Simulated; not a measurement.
# CClF2 (chlorodifluoromethyl radical) at USVWN5/STO-3G

What is the electronic atomisation energy of CClF2 (chlorodifluoromethyl radical) at USVWN5/STO-3G? 

The calculation is run with an electronic-structure code.

67 further runs of the same task are left out: 6 that didn't finish, 61 set aside as unsound or not needed.

## 1. The system as given

The species is CClF2 (4 atoms), meant as a doublet with charge 0. SMILES: `F[C](F)Cl`. The shape is that of a PBE0-D4/def2-TZVP optimisation.

Bond lengths: F1–C2 1.315 Å, C2–F3 1.315 Å, C2–Cl4 1.719 Å. Angles: F1–C2–F3 110.6°, F1–C2–Cl4 114.1°, F3–C2–Cl4 114.1°.

## 2. A single-point energy at USVWN5/STO-3G

Input file molecule.yaml:

```yaml
basis:
  gaussian:
    orbitals: STO-3G
crystal:
  periodic: [false, false, false]
  atoms:
    - {symbol: F, position_ang: [0.026200, 0.169300, 1.294600]}
    - {symbol: C, position_ang: [-0.230600, -0.190200, 0.056400]}
    - {symbol: F, position_ang: [0.573000, -1.160700, -0.318600]}
    - {symbol: Cl, position_ang: [-0.313000, 1.121200, -1.052700]}
magnetization:
  spin_polarized: true
  initial_magnetization: 1
hamiltonian:
  xc: {name: SVWN5}
accuracy: high
```

Run with:

```console
$ dft run molecule.yaml --threads 1 --pin off --max-ram 2610MiB --events-out events.jsonl --progress --plain --runs-dir runs
```

The program printed:

```text
Warning: RAYON_NUM_THREADS=1 ignored (pool sized by the plan → 1); use --threads N
Functional definition: SVWN5
  name "SVWN5"
  exchange = slater_x
  correlation = vwn5_c
443 factors; integrals over basis functions are off by at most 4.6e-8 eV
mean field evaluation 1: about -18676.3205 eV, gradient 1.0e1 eV
mean field evaluation 2: about -18675.6565 eV, gradient 1.5e1 eV
mean field evaluation 4: about -18677.3472 eV, gradient 3.6e-1 eV
mean field evaluation 8: about -18677.3042 eV, gradient 2.4e-3 eV
mean field evaluation 16: about -18677.3042 eV, gradient 1.5e-7 eV
mean field -18677.30424026 eV, -686.3782708981 hartree, gradient 1.4e-8 eV, S^2 0.750442; 0 other end points of the search recorded, 0 dependent functions left out
reference -18677.30424130 eV, -686.3782709363 hartree; 21, 20 occupied and 3, 4 virtual orbitals, 443 factors
Total energy: -18677.30424130 eV, -686.3782709363 hartree
```

It took 1 s on 1 thread of Arm Neoverse V2, shared host; peak memory 0.11 GiB.

## 3. The C atom

Input file job.yaml:

```yaml
crystal:
  periodic: [false, false, false]
  atoms:
    - {symbol: C, position_ang: [0.000000, 0.000000, 0.000000]}
basis:
  gaussian:
    orbitals: STO-3G
total_charge: 0
magnetization:
  spin_polarized: true
  initial_magnetization: 2
hamiltonian:
  xc: {name: SVWN5}
accuracy: high
```

Run the same way, it converges to -36.95339 Eh (log not shown).

## 4. The Cl atom

Input file in.yaml:

```yaml
crystal:
  periodic: [false, false, false]
  atoms:
    - symbol: Cl
      position_ang: [0.000000, 0.000000, 0.000000]
basis:
  gaussian:
    orbitals: STO-3G
magnetization:
  spin_polarized: true
  initial_magnetization: 1
hamiltonian:
  xc: {name: SVWN5}
accuracy: high
```

Run the same way, it converges to -453.57554 Eh (log not shown).

## 5. The F atom at the same level

Input file run.yaml:

```yaml
basis:
  gaussian: {orbitals: STO-3G}
crystal:
  periodic: [false, false, false]
  atoms:
    - {symbol: F, position_ang: [0.000000, 0.000000, 0.000000]}
magnetization: {spin_polarized: true, initial_magnetization: 1}
hamiltonian: {xc: {name: SVWN5}}
accuracy: high
```

Run the same way, it converges to -97.58875 Eh (log not shown).

## 6. Results

Level: USVWN5/STO-3G.

| quantity | value |
| --- | --- |
| molecule: total energy | -686.37827 Eh |
| molecule: ⟨S²⟩ | 0.750 |
| C atom: total energy | -36.95339 Eh |
| C atom: ⟨S²⟩ | 2.000 |
| Cl atom: total energy | -453.57554 Eh |
| Cl atom: ⟨S²⟩ | 0.750 |
| F atom: total energy | -97.58875 Eh |
| F atom: ⟨S²⟩ | 0.750 |
| electronic atomisation energy | 18.282 eV |

In words: Taking the molecule apart into free atoms costs 18.28 eV (422 kcal/mol), before zero-point energy and without spin-orbit coupling. In a minimal basis such a difference can be off by several eV, whatever the method.
